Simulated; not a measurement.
# TlPO3: one candidate structure, part 3 of 4

Where does TlPO3 go from the start given, cubic perovskite type (Pm-3m, No. 221)?

DFT PBE, scalar-relativistic, plane waves, PAW. Earlier steps stand in the parts before.

## 4. Full relaxation

input.yaml

```yaml
crystal:
  lattice:
    - [3.7909260975, 0.0, 0.0]
    - [0.0, 3.7909260975, 0.0]
    - [0.0, 0.0, 3.7909260975]
  atoms:
    - { symbol: Tl, position: [0.0, 0.0, 0.0] }
    - { symbol: P, position: [0.5, 0.5, 0.5] }
    - { symbol: O, position: [0.0, 0.5, 0.5] }
    - { symbol: O, position: [0.5, 0.0, 0.5] }
    - { symbol: O, position: [0.5, 0.5, 0.0] }
basis:
  ecutwfc: 420
kpoints:
  mp_grid: { grid: [10, 10, 10] }
hamiltonian:
  xc: pbe
scf:
  occupations: { method: gaussian, width: 0.1 }
output:
  forces: true
  stress: true
  eigenvalues: true
relax:
  adjacent_minimum: "off"
  f_tol: 0.01
  max_steps: 80
  cell: { stress_tol: 0.05 }
```

Run with:

```sh
> dft run input.yaml --threads 1 --pin off --max-ram 2560MiB --backend cpu --events-out ev --progress --plain --runs-dir out
```

The log of the run:

```text
Warning: RAYON_NUM_THREADS=1 ignored (pool sized by the plan → 1); use --threads N
Engine: dft, aarch64-unknown-linux-gnu
Pseudopotentials: kind: paw
Pseudopotential: Tl, paw, valence charge 13, recommended cutoff 420 eV (normal), Tl.paw
Pseudopotential: P, paw, valence charge 5, recommended cutoff 420 eV (normal), P.paw
Pseudopotential: O, paw, valence charge 6, recommended cutoff 420 eV (normal), O.paw
Functional definition: PBE
  parameter kappa = 0.804
  parameter beta = 0.06672455060314922
  exchange = pbe_x(kappa = kappa, mu = beta*pi^2/3)
  correlation = pbe_c(beta = beta)
Crystal: 5 atoms, lattice volume = 54.480 Å³
Basis set: ecut = 420 eV, 1045 PW (Γ), exchange–correlation on 54×54×54 points (8 copies of the dense FFT grid, shifted against one another)
Bands: 23, of which v1, the nominal top of the filled ones, is band 18 counted from 1 (17 counted from 0)
Symmetry: 48 space group operations
Space group: Pm-3m (ITA 221), of the structure as read, at distance tolerance 3.8e-5 Å
k-points: 56 of 1000
Non-local potential: Tl, projectors of the file, l = 0: 2, l = 1: 2, l = 2: 2, l = 3: 1
Non-local potential: P, projectors of the file, l = 0: 2, l = 1: 2, l = 2: 2
Non-local potential: O, projectors of the file, l = 0: 2, l = 1: 2, l = 2: 1
PAW form: soft (Blöchl's): semilocal exchange-correlation on the pseudo side does not see the compensation charge
PAW one-centre angular grid: Tl, 590 points (default); XC on 64 Gauss nodes
PAW one-centre angular grid: P, 110 points (default); XC on 64 Gauss nodes
PAW one-centre angular grid: O, 110 points (default); XC on 64 Gauss nodes
Initial density: superposition of atomic densities (neutral atoms: chi_scale 0, normalization atom), corrected by the library's trained network
Initial wavefunctions: pseudopotential atomic-orbital guess
Functional: x = pbe(κ = 0.804, μ = 0.2195149727645171), c = pbe(β = 0.06672455060314922)
SCF iter   1: F=—  HF=-13898.399404 eV  |F-HF|=—  |Δ(HF+E_count)|=         —  Δρ=7.23e-3  dr2=2.44e-2  ethr=1.77e-3  ⟨swp⟩=6.2  Hψ=6676  notcnv=0
preconditioner: auto → Kerker (q_TF=auto, 2.546 Å⁻¹)  [metal: Δε(μ)=0.031 eV  Ē_g=13.999 eV  σ=0.100 eV  W_gap=0.17  n_scr=18 (ndim 8)  ℏωp=30.2 eV  f_vac=0.000  D(μ)=1.35/eV (n_scr^D=6)]
SCF iter   2: F=—  HF=-13898.395947 eV  |F-HF|=—  |Δ(HF+E_count)|=   3.46e-3  Δρ=3.20e-3  dr2=6.02e-3  ethr=6.79e-5  ⟨swp⟩=1.8  Hψ=1977  notcnv=0
SCF iter   3: F=—  HF=-13898.394566 eV  |F-HF|=—  |Δ(HF+E_count)|=   1.38e-3  Δρ=6.71e-4  dr2=4.37e-4  ethr=1.67e-5  ⟨swp⟩=2.3  Hψ=1904  notcnv=0  defer=4
SCF iter   4: F=—  HF=-13898.394431 eV  |F-HF|=—  |Δ(HF+E_count)|=   1.35e-4  Δρ=1.95e-4  dr2=9.30e-6  ethr=1.21e-6  ⟨swp⟩=2.6  Hψ=2115  notcnv=0  defer=4
SCF iter   5: F=—  HF=-13898.394547 eV  |F-HF|=—  |Δ(HF+E_count)|=   1.16e-4  Δρ=3.06e-5  dr2=6.11e-7  ethr=2.58e-8  ⟨swp⟩=2.7  Hψ=2199  notcnv=0  defer=4
SCF iter   6: F=-13898.394547 eV  HF=-13898.394547 eV  |F-HF|=9.53e-9  |Δ(HF+E_count)|=   3.26e-8  Δρ=6.21e-6  dr2=1.16e-8  ethr=2.78e-10  ⟨swp⟩=9.1  Hψ=6671  notcnv=0
SCF 1 converged in 6 iterations: F = -13898.394547 eV  dr2 = 1.16e-8
relax step   1: F+E_penalty+E_count = -13898.39454718 eV  Δ(F+E_penalty+E_count) = +0.000e0 eV  max|allowed force component| = 1.466e-29 eV/Å  Δτ_max = 0.0000 Å  P = -0.140 GPa  Ω = 54.480 Å³  (6 SCF iters, dr2 threshold 1.00e-7 eV, accepted)
Crystal: 5 atoms, lattice volume = 54.451 Å³
Initial density: handed on by an earlier stage of this run
Initial wavefunctions: those handed on with the density
iter 1 solved again at ethr=9.20e-9 eV; its pass at ethr=3.10e-3 eV (dr2=3.31e-6 eV) is discarded
SCF iter   1: F=—  HF=-13898.394583 eV  |F-HF|=—  |Δ(HF+E_count)|=         —  Δρ=6.94e-5  dr2=3.12e-6  ethr=9.20e-9  ⟨swp⟩=2.1  Hψ=6225  notcnv=0
preconditioner: auto → Kerker (q_TF=auto, 2.546 Å⁻¹)  [metal: Δε(μ)=0.067 eV  Ē_g=14.013 eV  σ=0.100 eV  W_gap=0.33  n_scr=18 (ndim 8)  ℏωp=30.2 eV  f_vac=0.000  D(μ)=1.45/eV (n_scr^D=6)]
SCF iter   2: F=—  HF=-13898.394698 eV  |F-HF|=—  |Δ(HF+E_count)|=   1.15e-4  Δρ=3.33e-5  dr2=8.74e-7  ethr=8.68e-9  ⟨swp⟩=2.0  Hψ=1649  notcnv=0
SCF iter   3: F=—  HF=-13898.394698 eV  |F-HF|=—  |Δ(HF+E_count)|=   1.62e-7  Δρ=8.57e-6  dr2=6.50e-8  ethr=2.43e-9  ⟨swp⟩=2.8  Hψ=2196  notcnv=0
iter 4 did not close the SCF: its close was put off for the readings that it lacked (scf_convergence_deferred on its scf_iter line)
SCF iter   4: F=-13898.394698 eV  HF=-13898.394698 eV  |F-HF|=5.13e-10  |Δ(HF+E_count)|=   8.99e-9  Δρ=1.43e-6  dr2=1.23e-9  ethr=1.80e-10  ⟨swp⟩=2.6  Hψ=2121  notcnv=0
iter 5 did not close the SCF: its close was put off for the readings that it lacked (scf_convergence_deferred on its scf_iter line)
SCF iter   5: F=-13898.394698 eV  HF=-13898.394698 eV  |F-HF|=2.00e-11  |Δ(HF+E_count)|=  1.33e-10  Δρ=2.89e-7  dr2=3.83e-11  ethr=3.41e-12  ⟨swp⟩=2.4  Hψ=2143  notcnv=0
SCF iter   6: F=-13898.394698 eV  HF=-13898.394698 eV  |F-HF|=1.82e-12  |Δ(HF+E_count)|=  9.09e-12  Δρ=5.04e-8  dr2=1.12e-12  ethr=1.00e-12  ⟨swp⟩=2.2  Hψ=3709  notcnv=0
SCF 2 converged in 6 iterations: F = -13898.394698 eV  dr2 = 1.12e-12
relax step   2: F+E_penalty+E_count = -13898.39469764 eV  Δ(F+E_penalty+E_count) = -1.505e-4 eV  max|allowed force component| = 5.029e-30 eV/Å  Δτ_max = 0.0000 Å  P = -0.055 GPa  Ω = 54.451 Å³  energy of the carried Pulay correction = +1.328e-4 eV  (6 SCF iters, dr2 threshold 4.91e-8 eV, accepted)
Crystal: 5 atoms, lattice volume = 54.432 Å³
iter 1 solved again at ethr=3.87e-9 eV; its pass at ethr=3.10e-3 eV (dr2=1.39e-6 eV) is discarded
SCF iter   1: F=—  HF=-13898.394671 eV  |F-HF|=—  |Δ(HF+E_count)|=         —  Δρ=4.51e-5  dr2=1.32e-6  ethr=3.87e-9  ⟨swp⟩=2.1  Hψ=6197  notcnv=0
preconditioner: auto → Kerker (q_TF=auto, 2.547 Å⁻¹)  [metal: Δε(μ)=0.067 eV  Ē_g=14.016 eV  σ=0.100 eV  W_gap=0.33  n_scr=18 (ndim 8)  ℏωp=30.2 eV  f_vac=0.000  D(μ)=1.45/eV (n_scr^D=6)]
SCF iter   2: F=—  HF=-13898.394787 eV  |F-HF|=—  |Δ(HF+E_count)|=   1.15e-4  Δρ=2.11e-5  dr2=3.60e-7  ethr=3.67e-9  ⟨swp⟩=2.6  Hψ=2018  notcnv=0
SCF iter   3: F=—  HF=-13898.394787 eV  |F-HF|=—  |Δ(HF+E_count)|=   7.47e-8  Δρ=5.49e-6  dr2=2.70e-8  ethr=1.00e-9  ⟨swp⟩=2.7  Hψ=2196  notcnv=0
iter 4 did not close the SCF: its close was put off for the readings that it lacked (scf_convergence_deferred on its scf_iter line)
SCF iter   4: F=-13898.394787 eV  HF=-13898.394787 eV  |F-HF|=1.89e-10  |Δ(HF+E_count)|=   4.46e-9  Δρ=9.10e-7  dr2=4.84e-10  ethr=7.50e-11  ⟨swp⟩=2.6  Hψ=2110  notcnv=0
iter 5 did not close the SCF: its close was put off for the readings that it lacked (scf_convergence_deferred on its scf_iter line)
SCF iter   5: F=-13898.394787 eV  HF=-13898.394787 eV  |F-HF|=1.09e-11  |Δ(HF+E_count)|=  9.09e-11  Δρ=2.16e-7  dr2=2.38e-11  ethr=1.34e-12  ⟨swp⟩=2.2  Hψ=2163  notcnv=0
SCF iter   6: F=-13898.394787 eV  HF=-13898.394787 eV  |F-HF|=0.00e0  |Δ(HF+E_count)|=    0.00e0  Δρ=3.32e-8  dr2=3.85e-13  ethr=1.00e-12  ⟨swp⟩=2.8  Hψ=3847  notcnv=0
SCF 3 converged in 6 iterations: F = -13898.394787 eV  dr2 = 3.85e-13
relax step   3: F+E_penalty+E_count = -13898.39478659 eV  Δ(F+E_penalty+E_count) = -8.894e-5 eV  max|allowed force component| = 5.519e-30 eV/Å  Δτ_max = 0.0000 Å  P = +0.000 GPa  Ω = 54.432 Å³  energy of the carried Pulay correction = +2.186e-4 eV  (6 SCF iters, dr2 threshold 7.56e-9 eV, accepted)
Initial wavefunctions: pseudopotential atomic-orbital guess (no wavefunctions were taken with the density)
iter 1 solved again at ethr=1.11e-7 eV; its pass at ethr=3.10e-3 eV (dr2=3.98e-5 eV) is discarded
SCF iter   1: F=—  HF=-13898.394537 eV  |F-HF|=—  |Δ(HF+E_count)|=         —  Δρ=5.21e-6  dr2=2.90e-9  ethr=1.11e-7  ⟨swp⟩=3.8  Hψ=10449  notcnv=0
eigensolver tolerance schedule: the retry pair's looser diagonalisation over-reported the residual by 13707.38 of it (diagonalisation noise at 0.96 of the residual, at the tolerance the schedule requests for it); recorded, not acted on — ethr = c·dr2/N_el stays at c = 1.0e-1
preconditioner: auto → Kerker (q_TF=auto, 2.547 Å⁻¹)  [metal: Δε(μ)=0.067 eV  Ē_g=14.015 eV  σ=0.100 eV  W_gap=0.33  n_scr=18 (ndim 8)  ℏωp=30.2 eV  f_vac=0.000  D(μ)=1.45/eV (n_scr^D=6)]
SCF iter   2: F=—  HF=-13898.394653 eV  |F-HF|=—  |Δ(HF+E_count)|=   1.16e-4  Δρ=2.77e-6  dr2=6.20e-10  ethr=8.07e-12  ⟨swp⟩=3.4  Hψ=3268  notcnv=0
SCF iter   3: F=—  HF=-13898.394653 eV  |F-HF|=—  |Δ(HF+E_count)|=  9.26e-10  Δρ=8.86e-7  dr2=7.53e-11  ethr=1.72e-12  ⟨swp⟩=3.0  Hψ=2510  notcnv=0
iter 4 did not close the SCF: its close was put off for the readings that it lacked (scf_convergence_deferred on its scf_iter line)
SCF iter   4: F=-13898.394653 eV  HF=-13898.394653 eV  |F-HF|=7.28e-12  |Δ(HF+E_count)|=  1.29e-10  Δρ=1.51e-7  dr2=4.42e-12  ethr=1.00e-12  ⟨swp⟩=1.1  Hψ=1296  notcnv=0
iter 5 did not close the SCF: its close was put off for the readings that it lacked (scf_convergence_deferred on its scf_iter line)
SCF iter   5: F=-13898.394653 eV  HF=-13898.394653 eV  |F-HF|=3.64e-12  |Δ(HF+E_count)|=  5.46e-12  Δρ=3.04e-8  dr2=5.11e-13  ethr=1.00e-12  ⟨swp⟩=1.2  Hψ=1300  notcnv=0
iter 6 did not close the SCF: its close was put off for the readings that it lacked (scf_convergence_deferred on its scf_iter line)
SCF iter   6: F=-13898.394653 eV  HF=-13898.394653 eV  |F-HF|=7.28e-12  |Δ(HF+E_count)|=  1.82e-12  Δρ=4.19e-9  dr2=1.14e-14  ethr=1.00e-12  ⟨swp⟩=1.2  Hψ=1298  notcnv=0
iter 7 did not close the SCF: its close was put off for the readings that it lacked (scf_convergence_deferred on its scf_iter line)
SCF iter   7: F=-13898.394653 eV  HF=-13898.394653 eV  |F-HF|=5.46e-12  |Δ(HF+E_count)|=  3.64e-12  Δρ=5.99e-10  dr2=1.05e-16  ethr=1.00e-12  ⟨swp⟩=1.2  Hψ=1301  notcnv=0
SCF iter   8: F=-13898.394653 eV  HF=-13898.394653 eV  |F-HF|=3.64e-12  |Δ(HF+E_count)|=  3.64e-12  Δρ=3.21e-10  dr2=1.55e-17  ethr=1.00e-12  ⟨swp⟩=3.4  Hψ=3993  notcnv=0
SCF 4 converged in 8 iterations: F = -13898.394653 eV  dr2 = 1.55e-17
relax step   4: F+E_penalty+E_count = -13898.39465301 eV  Δ(F+E_penalty+E_count) = +1.336e-4 eV  max|allowed force component| = 5.588e-30 eV/Å  Δτ_max = 0.0000 Å  P = -0.007 GPa  Ω = 54.432 Å³  stress off target by 6.59e-3 GPa  SCF on the basis re-selected at this cell (its energy is not comparable with the rows above)  (8 SCF iters)
basis re-selected at this cell: Δ(F+E_penalty+E_count) = +1.336e-4 eV, ΔP = -0.007 GPa vs the last step (what re-selecting the basis moved, of the pressure what is left beyond the Pulay correction that the steps carried, after the strain that the cell walked since its last selection, with what the two solves' SCF thresholds leave and, on support functions, any second-order correction that the steps lacked; it is no measure of the basis error at this ecutwfc). This SCF's stress stands 6.59e-3 GPa from its target on what of the cell is left free (relax.cell.stress_tol is 5.00e-2 GPa) and its largest allowed force component is 5.59e-30 eV/Å (relax.f_tol is 1.00e-2 eV/Å): within both
SCF converged after 8 iterations
Free energy (F): -13898.394653 eV
Harris-Foulkes:  -13898.394653 eV  (|F-HF|=3.64e-12)
Internal energy: -13898.387404 eV  (E = F + TS)
E sigma→0 (E₀):  -13898.391028 eV
Entropy (-TS):   -0.007249 eV (-1.450 meV/atom)
Fermi energy:    11.603054 eV
--- Per-component energies (eV) ---
  E_band       = 99.557532
  E_kinetic    = 932.703423
  E_local      = -1522.608646  (includes V_loc(G=0)·N_el)
  E_nonlocal   = 493.695836
  E_hartree    = 535.099254
  E_xc         = -513.788031
  E_vxc        = -486.128341  (∫ρ·V_xc dr)
  E_paw        = -11207.827704  (= ΣΔE_a)
  E_vpaw       = -388.310577  (= ΣTr[D̂ρ^β])
  E_aug_tail   = 0.007328  (compensation charges beyond the density's cutoff)
  E_ewald      = -2615.668864
  E_smearing   = -0.007249  (= −TS)
  E_closure    = -0.000000  (closes the sum)
  Σ components = -13898.394653   (vs F -13898.394653, Δ=0.00e0)
--- Forces (eV/Å), atoms counted from 1 ---
  atom   1  Tl    -0.00000000     0.00000000     0.00000000
  atom   2  P      0.00000000    -0.00000000     0.00000000
  atom   3  O     -0.00000000     0.00000000     0.00000000
  atom   4  O     -0.00000000     0.00000000     0.00000000
  atom   5  O      0.00000000    -0.00000000    -0.00000000
  max |Σ_I F_I| component: 6.25e-30 eV/Å
--- Stress (GPa, compression-positive) ---
       -0.006586       0.000000       0.000000
        0.000000      -0.006586      -0.000000
        0.000000      -0.000000      -0.006586
  P = ⅓ Tr σ = -0.0066 GPa (-0.066 kbar)
--- Band table (eV; the first three rows and the last of 56) ---
  k-point 0: bands = ["-10.0645", "-6.6663", "-6.6663", "1.4326", "1.4326", "1.5144", "1.5144", "1.5144", "2.5007", "2.5007", "2.5007", "6.4083", "8.1308", "8.5856", "8.5856", "8.5856", "8.7410", "8.7410", "8.7410", "20.9290", "20.9290", "20.9290", "21.0651"]
  k-point 1: bands = ["-10.0080", "-6.7489", "-6.6592", "1.4052", "1.4419", "1.4419", "1.4468", "1.5158", "2.3866", "2.6029", "2.6029", "6.7327", "7.3814", "8.5245", "8.5245", "8.7465", "8.7465", "8.7497", "9.4453", "20.3132", "20.5954", "20.5954", "20.9229"]
  k-point 2: bands = ["-9.8450", "-6.9816", "-6.6405", "1.2918", "1.2918", "1.3339", "1.4856", "1.5195", "2.1827", "2.8364", "2.8364", "6.3231", "7.8706", "8.2826", "8.2826", "8.7727", "8.8421", "8.8421", "10.4985", "18.8943", "19.9206", "20.1641", "20.1641"]
  k-point 55: bands = ["-7.6601", "-7.6601", "-7.6601", "-2.9085", "1.6439", "1.6439", "1.6439", "1.6652", "1.6652", "5.2079", "5.2079", "5.2079", "7.0326", "7.0326", "8.5588", "9.9710", "9.9710", "9.9710", "14.2650", "14.2650", "14.2650", "17.1018", "19.7283"]
--- Relaxed structure (3 steps of the walk, 3 accepted, 1 SCFs on fresh bases) ---
  F+E_penalty+E_count = -13898.39465301 eV   max|allowed force component| = 5.588e-30 eV/Å   (the final SCF, on the basis selected at the relaxed cell)
  cell:  # Å, volume = 54.4322 Å³
    - [3.78982144502027, 1.202922552341474e-34, -6.419766481290786e-35]
    - [1.202922552341474e-34, 3.78982144502027, 1.0030885127016853e-36]
    - [-6.419766481290786e-35, 1.0030885127016853e-36, 3.78982144502027]
  atoms:
    - { symbol: Tl, position: [4.547855467059674e-39, -1.7364538891009494e-38, -1.5297331881355386e-38] }
    - { symbol: P, position: [0.5, 0.5, 0.5] }
    - { symbol: O, position: [3.9690374613849514e-38, 0.5, 0.5] }
    - { symbol: O, position: [0.5, -1.736453888981015e-38, 0.5] }
    - { symbol: O, position: [0.5, 0.5, 1.240324208392448e-39] }
```

Wall time 15 s (1 thread of Arm Neoverse V2, shared host); peak memory 0.36 GiB.

Step by step:

```csv
step,E - E(step 1) (eV/cell),largest force component (eV/Å),pressure (GPa),volume (Å³)
1,0.0000,0.0000,-0.14,54.48
2,-0.0002,0.0000,-0.05,54.45
3,-0.0002,0.0000,0.00,54.43
4,-0.0001,0.0000,-0.01,54.43
```

Step 1 is the start. Step 4 repeats the geometry before it on a plane-wave basis chosen anew for that cell, so its energy need not be comparable with the rows above.

|  | before | after | change |
| --- | --- | --- | --- |
| a (Å) | 3.791 | 3.790 | 0.0 % |
| b (Å) | 3.791 | 3.790 | 0.0 % |
| c (Å) | 3.791 | 3.790 | 0.0 % |
| volume (Å³/atom) | 10.90 | 10.89 | -0.1 % |
| shortest distance (Å) | 1.895 | 1.895 | 0.0 % |
| space group (0.01 Å) | Pm-3m | Pm-3m | same |

The run keeps the 48 symmetry operations of the start, so it could not have lowered the symmetry.

## 5. Reference for the rattle test

input.yaml

```yaml
crystal:
  lattice:
    - [3.789821445, 0.0, 0.0]
    - [0.0, 3.789821445, 0.0]
    - [0.0, 0.0, 3.789821445]
  atoms:
    - { symbol: Tl, position: [0.0, 0.0, 1.0] }
    - { symbol: P, position: [0.5, 0.5, 0.5] }
    - { symbol: O, position: [0.0, 0.5, 0.5] }
    - { symbol: O, position: [0.5, 0.0, 0.5] }
    - { symbol: O, position: [0.5, 0.5, 0.0] }
basis:
  ecutwfc: 420
kpoints:
  mp_grid: { grid: [6, 6, 6] }
hamiltonian:
  xc: pbe
scf:
  occupations: { method: gaussian, width: 0.1 }
output:
  forces: true
  stress: true
  eigenvalues: true
```

Run with:

```sh
> dft run input.yaml --threads 1 --pin off --max-ram 2560MiB --backend cpu --events-out ev --progress --plain --runs-dir out
```

The log of the run (excerpt; [...] marks lines left out):

```text
[...]
SCF converged after 6 iterations
Free energy (F): -13898.409971 eV
[...]
E sigma→0 (E₀):  -13898.406647 eV
Entropy (-TS):   -0.006646 eV (-1.329 meV/atom)
Fermi energy:    11.723484 eV
[...]
--- Forces (eV/Å), atoms counted from 1 ---
  atom   1  Tl     0.00000000    -0.00000000     0.00000000
  atom   2  P      0.00000000     0.00000000     0.00000000
  atom   3  O      0.00000000    -0.00000000    -0.00000000
  atom   4  O      0.00000000    -0.00000000     0.00000000
  atom   5  O      0.00000000     0.00000000    -0.00000000
[...]
--- Stress (GPa, compression-positive) ---
       -0.242961      -0.000000      -0.000000
       -0.000000      -0.242961       0.000000
       -0.000000       0.000000      -0.242961
  P = ⅓ Tr σ = -0.2430 GPa (-2.430 kbar)
--- Band table (eV; the first three rows and the last of 20) ---
[... band rows left out ...]
[...]
```

It took 1.4 s on 1 thread of Arm Neoverse V2, shared host; peak memory 0.3 GiB.

(Part 3 of 4 ends here.)
